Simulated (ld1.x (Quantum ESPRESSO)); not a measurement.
# Pseudopotential generation for Eu: ultrasoft, PBE

Task: generate the file, and judge it by its errors in other configurations, its logarithmic derivatives, its ghosts and its cutoff.

The numbers are computed with ld1.x (Quantum ESPRESSO) 7.5 (PBE, scalar-relativistic, spin-unpolarised reference atom).

### Step 1. The atom and the settings

Typed settings, in words:

```json
{"element": "europium (Eu, Z = 63)", "type": "ultrasoft", "frozen core": "[Kr] 4d10", "valence charge": "17", "reference configuration": "4f7 5s2 5p6 5d1 6s1 6p0", "partial waves": "5s (bound): rcut 2.25, rcutus 2.75 bohr; 6s (bound): rcut 2.25, rcutus 2.75 bohr; 5p (bound): rcut 2.20, rcutus 2.75 bohr; 6p (bound, empty): rcut 2.20, rcutus 2.75 bohr; 5d (bound): rcut 2.90, rcutus 3.80 bohr; 5d channel at 1.6 Ry: rcut 2.90, rcutus 3.80 bohr; 4f (bound): rcut 0.60, rcutus 0.75 bohr; 4f channel at 1.55 Ry: rcut 0.60, rcutus 0.75 bohr", "local potential": "all-electron potential smoothed inside 1.60 bohr (lloc = -1)", "core correction": "Bessel-smoothed model core inside 0.55 bohr", "augmentation charge": "PSQ, radius 0.70 bohr"}
```

The nodes and maxima of the atom's own shells, from an earlier all-electron run, set the scale for the radii.

All-electron outer shells of the reference configuration (PBE, scalar-relativistic, ld1.x):

| shell | level (eV) | outermost node (bohr) | outermost maximum (bohr) |
| --- | --- | --- | --- |
| 4p | -257.42 | 0.30 | 0.55 |
| 4d | -133.91 | 0.27 | 0.57 |
| 5s | -43.63 | 0.67 | 1.23 |
| 5p | -22.81 | 0.72 | 1.41 |
| 6s | -3.30 | 1.67 | 3.69 |
| 4f | -1.77 | – | 0.60 |
| 6p | -1.08 | 2.04 | 5.18 |
| 5d | -1.07 | 0.82 | 2.24 |

### Step 2. The generation run

The input, Eu.in:

```
 &input
   title='Eu', zed=63., rel=1, dft='PBE', iswitch=3,
   config='[Xe] 4f7 5d1 6s1 6p0',
   nld=4, rlderiv=4.10, eminld=-5.0, emaxld=5.0, deld=0.02
 /
 &inputp
   pseudotype=3, tm=.true., lloc=-1, rcloc=1.60,
   nlcc=.true., new_core_ps=.true., rcore=0.55,
   which_augfun='PSQ', rmatch_augfun=0.70,
   file_pseudopw='Eu.UPF', file_wfcaegen='ae.wfc', file_wfcncgen='nc.wfc', file_beta='beta', file_chi='chi', file_wfcusgen='us.wfc'
 /
8
5S  1  0   2.00   0.00  2.25  2.75  0.0
6S  2  0   1.00   0.00  2.25  2.75  0.0
5P  2  1   6.00   0.00  2.20  2.75  0.0
6P  3  1   0.00   0.00  2.20  2.75  0.0
5D  3  2   1.00   0.00  2.90  3.80  0.0
5D  3  2   0.00   1.60  2.90  3.80  0.0
4F  4  3   7.00   0.00  0.60  0.75  0.0
4F  4  3   0.00   1.55  0.60  0.75  0.0
 &test
   configts(1)='4f7 5s2 5p6 5d1 6s1 6p0'
 /
```

Command:

```sh
$ ld1.x < Eu.in > Eu.out
```

What the program wrote to Eu.out (without the banner and most projector matrices):

```text
     Program LD1 v.7.5
     --------------------------- All-electron run ----------------------------

     Eu
     scalar relativistic calculation

     atomic number is 63.00
     dft =PBE   lsd =0 sic =0 latt =0  beta=0.20 tr2=1.0E-14
     Exchange-correlation= PBE
                           (   1   4   3   4   0   0   0)
     mesh =1261 r(mesh) = 100.16965 a.u. xmin = -7.00 dx = 0.01250
     1 Ry =  13.60569312 eV, c = 137.03599908

     n l     nl                  e(Ry)          e(Ha)          e(eV)
     1 0     1S 1( 2.00)     -3555.1732     -1777.5866    -48370.5954
     2 0     2S 1( 2.00)      -583.7446      -291.8723     -7942.2498
     2 1     2P 1( 6.00)      -520.0523      -260.0261     -7075.6719
     3 0     3S 1( 2.00)      -128.4060       -64.2030     -1747.0532
     3 1     3P 1( 6.00)      -108.5879       -54.2939     -1477.4134
     4 0     4S 1( 2.00)       -25.4383       -12.7191      -346.1055
     4 1     4P 1( 6.00)       -18.9199        -9.4600      -257.4184
     3 2     3D 1(10.00)       -82.1074       -41.0537     -1117.1283
     5 0     5S 1( 2.00)        -3.2068        -1.6034       -43.6304
     5 1     5P 1( 6.00)        -1.6767        -0.8384       -22.8129
     4 2     4D 1(10.00)        -9.8419        -4.9210      -133.9061
     4 3     4F 1( 7.00)        -0.1304        -0.0652        -1.7741
     5 2     5D 1( 1.00)        -0.0783        -0.0391        -1.0652
     6 0     6S 1( 1.00)        -0.2427        -0.1213        -3.3015
     6 1     6P 1( 0.00)        -0.0791        -0.0396        -1.0765

     final scf error:  6.0E-15 reached in  38 iterations

     Etot =  -21687.975562 Ry,  -10843.987781 Ha, -295079.939950 eV

     Ekin =   23236.924441 Ry,   11618.462220 Ha,  316154.463065 eV
     Encl =  -52869.284627 Ry,  -26434.642314 Ha, -719323.262273 eV
     Eh   =    8428.462523 Ry,    4214.231261 Ha,  114675.074582 eV
     Exc  =    -484.077898 Ry,    -242.038949 Ha,   -6586.215324 eV

     normalization and overlap integrals

     s(1S/1S) =  1.000000  <r> =   0.0223  <r2> =    0.0007  r(max) =   0.0142
     s(2S/2S) =  1.000000  <r> =   0.0951  <r2> =    0.0107  r(max) =   0.0806
     s(2P/2P) =  1.000000  <r> =   0.0839  <r2> =    0.0086  r(max) =   0.0652
     s(3S/3S) =  1.000000  <r> =   0.2495  <r2> =    0.0711  r(max) =   0.2275
     s(3P/3P) =  1.000000  <r> =   0.2480  <r2> =    0.0713  r(max) =   0.2247
     s(4S/4S) =  1.000000  <r> =   0.5660  <r2> =    0.3615  r(max) =   0.5256
     s(4P/4P) =  1.000000  <r> =   0.5993  <r2> =    0.4085  r(max) =   0.5526
     s(3D/3D) =  1.000000  <r> =   0.2259  <r2> =    0.0600  r(max) =   0.1839
     s(5S/5S) =  1.000000  <r> =   1.3829  <r2> =    2.1545  r(max) =   1.2298
     s(5P/5P) =  1.000000  <r> =   1.6375  <r2> =    3.0580  r(max) =   1.4111
     s(4D/4D) =  1.000000  <r> =   0.6539  <r2> =    0.4964  r(max) =   0.5737
     s(4F/4F) =  1.000001  <r> =   0.9879  <r2> =    1.4029  r(max) =   0.5956
     s(5D/5D) =  1.000000  <r> =   3.7759  <r2> =   18.7144  r(max) =   2.2409
     s(6S/6S) =  1.000000  <r> =   4.4082  <r2> =   22.2219  r(max) =   3.6946
     s(6P/6P) =  1.000000  <r> =   6.4676  <r2> =   48.5457  r(max) =   5.1777

     ------------------------ End of All-electron run ------------------------

     --------------------- Generating US pseudopotential ---------------------

      Generating local potential from pseudized AE potential:
      Matching radius rcloc =   1.6000

      Local pseudo, rcloc= 1.619 Estimated cut-off energy=     9.54 Ry

      Computing core charge for nlcc:

       r > 0.55 : true rho core
      Core charge pseudized with two Bessel functions
      Integrated core pseudo-charge :  21.36
      Wfc-us  5S rcutus= 2.737  Estimated cut-off energy=     7.73 Ry
      Wfc-us  6S rcutus= 2.737  Estimated cut-off energy=    15.74 Ry
      Wfc-us  5P rcutus= 2.737  Estimated cut-off energy=    11.48 Ry
      Wfc-us  6P rcutus= 2.737  Estimated cut-off energy=    21.36 Ry
      Wfc-us  5D rcutus= 3.788  Estimated cut-off energy=     7.93 Ry
      Wfc-us  5D rcutus= 3.788  Estimated cut-off energy=     7.95 Ry
      Wfc-us  4F rcutus= 0.746  Estimated cut-off energy=   276.97 Ry
      Wfc-us  4F rcutus= 0.746  Estimated cut-off energy=   282.31 Ry

     Q pseudized with Bessel functions
     Expected ecutrho=    1209.5884 due to l1=  3   l2=  3

     ------------------- End of pseudopotential generation -------------------

     [... the all-electron block is printed once more ...]


     Computing logarithmic derivative in   4.10882
     Computing logarithmic derivative in   4.10882
     Computing the partial wave expansion
     R is outside the sphere for l=    0 j= 0.00
     R is outside the sphere for l=    0 j= 0.00
     R is outside the sphere for l=    1 j= 0.00
     R is outside the sphere for l=    1 j= 0.00
     R is outside the sphere for l=    2 j= 0.00
     R is outside the sphere for l=    2 j= 0.00
     R is outside the sphere for l=    3 j= 0.00
     R is outside the sphere for l=    3 j= 0.00

     ---------------------- Testing the pseudopotential ----------------------

     Eu
     scalar relativistic calculation

     atomic number is 63.00   valence charge is 17.00
     dft =PBE   lsd =0 sic =0 latt =0  beta=0.20 tr2=1.0E-14
     mesh =1261 r(mesh) = 100.16965 xmin = -7.00 dx = 0.01250

     n l     nl             e AE (Ry)        e PS (Ry)    De AE-PS (Ry)
     4 3     4F   1( 7.00)       -0.13039       -0.13038       -0.00001
     1 0     5S   1( 2.00)       -3.20678       -3.20676       -0.00001
     2 1     5P   1( 6.00)       -1.67672       -1.67671       -0.00001
     3 2     5D   1( 1.00)       -0.07829       -0.07829       -0.00000
     2 0     6S   1( 1.00)       -0.24265       -0.24265       -0.00000
     3 1     6P   1( 0.00)       -0.07912       -0.07912       -0.00000

     eps = 4.8E-15  iter = 10

     Etot =  -21687.975562 Ry,  -10843.987781 Ha, -295079.939950 eV
     Etotps =  -261.527416 Ry,    -130.763708 Ha,   -3558.261766 eV

     Ekin =     176.745090 Ry,      88.372545 Ha,    2404.739457 eV
     Encl =    -456.538364 Ry,    -228.269182 Ha,   -6211.520877 eV
     Ehrt =     180.687135 Ry,      90.343568 Ha,    2458.373713 eV
     Ecxc =    -100.246203 Ry,     -50.123101 Ha,   -1363.919069 eV
     (Ecc =     -67.022375 Ry,     -33.511188 Ha,    -911.885867 eV)
     Epseu=     -62.175075 Ry,     -31.087538 Ha,    -845.934991 eV

     ---------------------- End of pseudopotential test ----------------------
```

Run time: 2.3 s. Hardware: 1 thread of Neoverse-V1, shared host. This counts the later configuration tests of the new file too.

All-electron and pseudo partial waves u(r) = r·R(r), from the program's wave files:

| r (bohr) | 4f AE | 4f PS | 5d AE | 5d PS |
| --- | --- | --- | --- | --- |
| 0.190 | 0.3111 | 0.0706 | 0.1041 | 0.0007 |
| 0.380 | 0.8473 | 0.5842 | -0.1531 | 0.0055 |
| 0.570 | 1.0232 | 1.0113 | -0.1865 | 0.0179 |
| 0.760 | 0.9678 | 0.9678 | -0.0506 | 0.0404 |
| 0.950 | 0.8412 | 0.8412 | 0.1156 | 0.0739 |
| 1.140 | 0.7103 | 0.7103 | 0.2570 | 0.1179 |
| 1.330 | 0.5944 | 0.5944 | 0.3620 | 0.1703 |
| 1.520 | 0.4967 | 0.4967 | 0.4335 | 0.2277 |
| 1.710 | 0.4161 | 0.4161 | 0.4784 | 0.2863 |
| 1.900 | 0.3500 | 0.3500 | 0.5036 | 0.3418 |
| 2.090 | 0.2961 | 0.2961 | 0.5150 | 0.3904 |
| 2.280 | 0.2519 | 0.2519 | 0.5168 | 0.4293 |
| 2.470 | 0.2158 | 0.2158 | 0.5123 | 0.4569 |
| 2.660 | 0.1860 | 0.1860 | 0.5036 | 0.4727 |
| 2.850 | 0.1613 | 0.1613 | 0.4923 | 0.4778 |
| 3.040 | 0.1407 | 0.1407 | 0.4795 | 0.4742 |
| 3.230 | 0.1234 | 0.1234 | 0.4657 | 0.4646 |
| 3.420 | 0.1089 | 0.1089 | 0.4515 | 0.4516 |
| 3.610 | 0.0965 | 0.0965 | 0.4372 | 0.4372 |
| 3.800 | 0.0859 | 0.0859 | 0.4228 | 0.4228 |
| 3.990 | 0.0768 | 0.0768 | 0.4085 | 0.4085 |
| 4.180 | 0.0689 | 0.0689 | 0.3942 | 0.3942 |
| 4.370 | 0.0620 | 0.0620 | 0.3799 | 0.3799 |
| 4.560 | 0.0559 | 0.0559 | 0.3657 | 0.3657 |
| 4.750 | 0.0505 | 0.0505 | 0.3516 | 0.3516 |
| 4.940 | 0.0457 | 0.0457 | 0.3377 | 0.3377 |

### Step 3. Testing the new file in other configurations

The input, Eu.test.in:

```
 &input
   title='Eu', zed=63., rel=1, dft='PBE', iswitch=2,
   config='[Xe] 4f7 5d1 6s1 6p0'
 /
 &test
   file_pseudo='Eu.UPF', nconf=8,
   configts(1)='4f7 5s2 5p6 5d1 6s1 6p0',
   configts(2)='4f7 5s2 5p6 5d0 6s2 6p0',
   configts(3)='4f7 5s2 5p6 5d0 6s1 6p0',
   configts(4)='4f7 5s2 5p6 5d0 6s0 6p0',
   configts(5)='4f7 5s2 5p6 5d0 6s1 6p1',
   configts(6)='4f7 5s2 5p6 5d0 6s0 6p1',
   configts(7)='4f7 5s2 5p6 5d0 6s1.5 6p0',
   configts(8)='4f6 5s2 5p6 5d1 6s1 6p0'
 /
```

Command:

```sh
$ ld1.x < Eu.test.in > Eu.test.out
```

Eu.test.out, the pseudopotential blocks, each with the warnings that came before it:

```text
     ---------------------- Testing the pseudopotential ----------------------

     Eu
     scalar relativistic calculation

     atomic number is 63.00   valence charge is 17.00
     dft =PBE   lsd =0 sic =0 latt =0  beta=0.20 tr2=1.0E-14
     mesh =1261 r(mesh) = 100.16965 xmin = -7.00 dx = 0.01250

     n l     nl             e AE (Ry)        e PS (Ry)    De AE-PS (Ry)
     4 3     4F   1( 7.00)       -0.13039       -0.13038       -0.00001
     1 0     5S   1( 2.00)       -3.20678       -3.20676       -0.00001
     2 1     5P   1( 6.00)       -1.67672       -1.67671       -0.00001
     3 2     5D   1( 1.00)       -0.07829       -0.07829       -0.00000
     2 0     6S   1( 1.00)       -0.24265       -0.24265       -0.00000
     3 1     6P   1( 0.00)       -0.07912       -0.07912       -0.00000

     eps = 4.6E-15  iter = 10

     Etot =  -21687.975562 Ry,  -10843.987781 Ha, -295079.939950 eV
     Etotps =  -261.527416 Ry,    -130.763708 Ha,   -3558.261765 eV

     Ekin =     176.745090 Ry,      88.372545 Ha,    2404.739459 eV
     Encl =    -456.538364 Ry,    -228.269182 Ha,   -6211.520876 eV
     Ehrt =     180.687135 Ry,      90.343568 Ha,    2458.373713 eV
     Ecxc =    -100.246203 Ry,     -50.123101 Ha,   -1363.919069 eV
     (Ecc =     -67.022375 Ry,     -33.511188 Ha,    -911.885867 eV)
     Epseu=     -62.175075 Ry,     -31.087538 Ha,    -845.934992 eV

     ---------------------- End of pseudopotential test ----------------------

     BEWARE! Errors in PS-KS equations
     ---------------------- Testing the pseudopotential ----------------------

     Eu
     [...]
     n l     nl             e AE (Ry)        e PS (Ry)    De AE-PS (Ry)
     4 3     4F   1( 7.00)       -0.19965       -0.19921       -0.00044
     1 0     5S   1( 2.00)       -3.28277       -3.28109       -0.00168
     2 1     5P   1( 6.00)       -1.74730       -1.74633       -0.00097
     3 2     5D   1( 0.00)       -0.11443       -0.11354       -0.00088
     2 0     6S   1( 2.00)       -0.26626       -0.26583       -0.00043
     3 1     6P   1( 0.00)       -0.08792       -0.08605       -0.00186

     eps = 3.6E-15  iter = 17

     Etot =  -21688.134426 Ry,  -10844.067213 Ha, -295082.101416 eV
     Etotps =  -261.686533 Ry,    -130.843266 Ha,   -3560.426659 eV
     dEtot_ae =      -0.158865 Ry
     dEtot_ps =      -0.159117 Ry,   Delta E=       0.000252 Ry

     [...]
     ---------------------- End of pseudopotential test ----------------------

     ---------------------- Testing the pseudopotential ----------------------

     Eu
     [...]
     n l     nl             e AE (Ry)        e PS (Ry)    De AE-PS (Ry)
     4 3     4F   1( 7.00)       -0.65419       -0.65343       -0.00077
     1 0     5S   1( 2.00)       -3.74202       -3.73870       -0.00331
     2 1     5P   1( 6.00)       -2.20537       -2.20292       -0.00245
     3 2     5D   1( 0.00)       -0.52385       -0.52183       -0.00202
     2 0     6S   1( 1.00)       -0.62670       -0.62611       -0.00059
     3 1     6P   1( 0.00)       -0.39243       -0.38832       -0.00411

     eps = 9.6E-16  iter = 16

     Etot =  -21687.692061 Ry,  -10843.846031 Ha, -295076.082731 eV
     Etotps =  -261.244597 Ry,    -130.622299 Ha,   -3554.413823 eV
     dEtot_ae =       0.283500 Ry
     dEtot_ps =       0.282818 Ry,   Delta E=       0.000682 Ry

     [...]
     ---------------------- End of pseudopotential test ----------------------

     ---------------------- Testing the pseudopotential ----------------------

     Eu
     [...]
     n l     nl             e AE (Ry)        e PS (Ry)    De AE-PS (Ry)
     4 3     4F   1( 7.00)       -1.18690       -1.19133        0.00443
     1 0     5S   1( 2.00)       -4.28010       -4.28357        0.00346
     2 1     5P   1( 6.00)       -2.73905       -2.74296        0.00391
     3 2     5D   1( 0.00)       -1.00115       -1.00257        0.00142
     2 0     6S   1( 0.00)       -1.02646       -1.03069        0.00423
     3 1     6P   1( 0.00)       -0.72712       -0.71994       -0.00718  !

     eps = 3.4E-15  iter = 12

     Etot =  -21686.866256 Ry,  -10843.433128 Ha, -295064.847080 eV
     Etotps =  -260.417571 Ry,    -130.208786 Ha,   -3543.161557 eV
     dEtot_ae =       1.109305 Ry
     dEtot_ps =       1.109845 Ry,   Delta E=      -0.000539 Ry

     [...]
     ---------------------- End of pseudopotential test ----------------------
```

5 tests gave no usable energy difference (4f7 5s2 5p6 5d0 6s2 6p0; 4f7 5s2 5p6 5d0 6s1 6p1; 4f7 5s2 5p6 5d0 6s0 6p1; 4f7 5s2 5p6 5d0 6s1.5 6p0; others); the test run stopped with "negative rho".

Energies count from the reference configuration 4f7 5s2 5p6 5d1 6s1 6p0; the error is all-electron less pseudo.

| valence configuration | charge | ΔE all-electron (eV) | error AE − PS (meV) |
| --- | --- | --- | --- |
| 4f7 5s2 5p6 5d0 6s1 6p0 | +1 | 3.857 | +9.3 |
| 4f7 5s2 5p6 5d0 6s0 6p0 | +2 | 15.093 | -7.3 |

### Step 4. Scattering by logarithmic derivatives

Taken from the files of the generation run. The phase is arctan(r·u′/u) with u = r·R, unwrapped, with energies in Ry. A pole is an energy at which the radial function vanishes at the test radius. The pseudo phase is shifted by a multiple of π to meet the all-electron one at the reference energy. Levels narrower than the energy grid can be missing from the poles. Left out: s, p, where the overlap operator is not positive , so their phases aren't trusted. The last column is the largest difference on the grid between −1 and +1 Ry.

```tsv
channel	radius (bohr)	reference (Ry)	poles AE	poles PS	window around the reference with phases within 0.05 rad (Ry)	largest difference near zero (rad)
d	4.11	-0.08	0.18, 2.60	0.18, 2.54	below 3.2	0.015
f	4.11	-0.13	-0.13, 1.84, 4.72	-0.13, 1.84, 4.72	the whole range	0.000
```

Phases (rad) along the scan:

| E (Ry) | d AE | d PS | f AE | f PS |
| --- | --- | --- | --- | --- |
| -5.00 | 1.462 | 1.461 | 1.466 | 1.466 |
| -4.48 | 1.455 | 1.455 | 1.460 | 1.460 |
| -3.96 | 1.448 | 1.448 | 1.454 | 1.454 |
| -3.44 | 1.439 | 1.439 | 1.446 | 1.446 |
| -2.92 | 1.427 | 1.427 | 1.437 | 1.437 |
| -2.40 | 1.412 | 1.412 | 1.425 | 1.425 |
| -1.88 | 1.391 | 1.390 | 1.409 | 1.409 |
| -1.36 | 1.357 | 1.356 | 1.387 | 1.387 |
| -0.84 | 1.290 | 1.289 | 1.353 | 1.353 |
| -0.32 | 0.993 | 0.991 | 1.283 | 1.283 |
| 0.20 | -1.591 | -1.593 | -1.962 | -1.962 |
| 0.72 | -1.940 | -1.946 | -2.686 | -2.685 |
| 1.24 | -3.571 | -3.583 | -4.418 | -4.418 |
| 1.76 | -4.506 | -4.507 | -4.690 | -4.690 |
| 2.28 | -4.662 | -4.666 | -4.829 | -4.829 |
| 2.80 | -4.740 | -4.756 | -5.122 | -5.122 |
| 3.32 | -4.814 | -4.882 | -7.320 | -7.320 |
| 3.84 | -4.948 | -6.285 | -7.718 | -7.718 |
| 4.36 | -5.811 | -7.701 | -7.813 | -7.813 |
| 4.88 | -7.550 | -7.813 | -7.870 | -7.870 |

### Step 5. Cutoff and ghost test in a Bessel basis

A separate test, outside the generator: the pseudo-atom's Hamiltonian at the reference potential is diagonalised in spherical Bessel functions j_l(qr) that vanish at 20 bohr, with q² up to the cutoff.

No cutoffs are read. The overlap operator is not positive in s, p (lowest eigenvalue -0.317), so the test is not defined there. The ghost test is not conclusive.

### Step 6. Outcome

```
                                                quantity                                                     value
                                                 cutoffs                                            not determined
                                            bound ghosts                                            not determined
                            largest test error (AE − PS)  +9.3 meV, for 4f7 5s2 5p6 5d0 6s1 6p0 (5 tests unsolved)
largest phase difference near zero energy, channels read                                                 0.015 rad
         lowest eigenvalue of the overlap (Bessel basis)                                                -0.317 (p)
               density cutoff estimated by the generator                                                   1210 Ry
```

In words: The overlap operator is not positive definite in s, p, so a plane-wave run would break down once the basis is large enough. The worst unpolarised test, 4f7 5s2 5p6 5d0 6s1 6p0, is off by 9.3 meV on 3.9 eV; by total energies transferability rates as good where solved. The test run broke off, so later configurations gave nothing; the verdict rests on few tests. No cutoffs are read. Ghosts could not be judged. Near zero energy the phases of the channels with partial waves that could be evaluated agree within 0.015 rad. All of this concerns the isolated atom, not yet a solid.
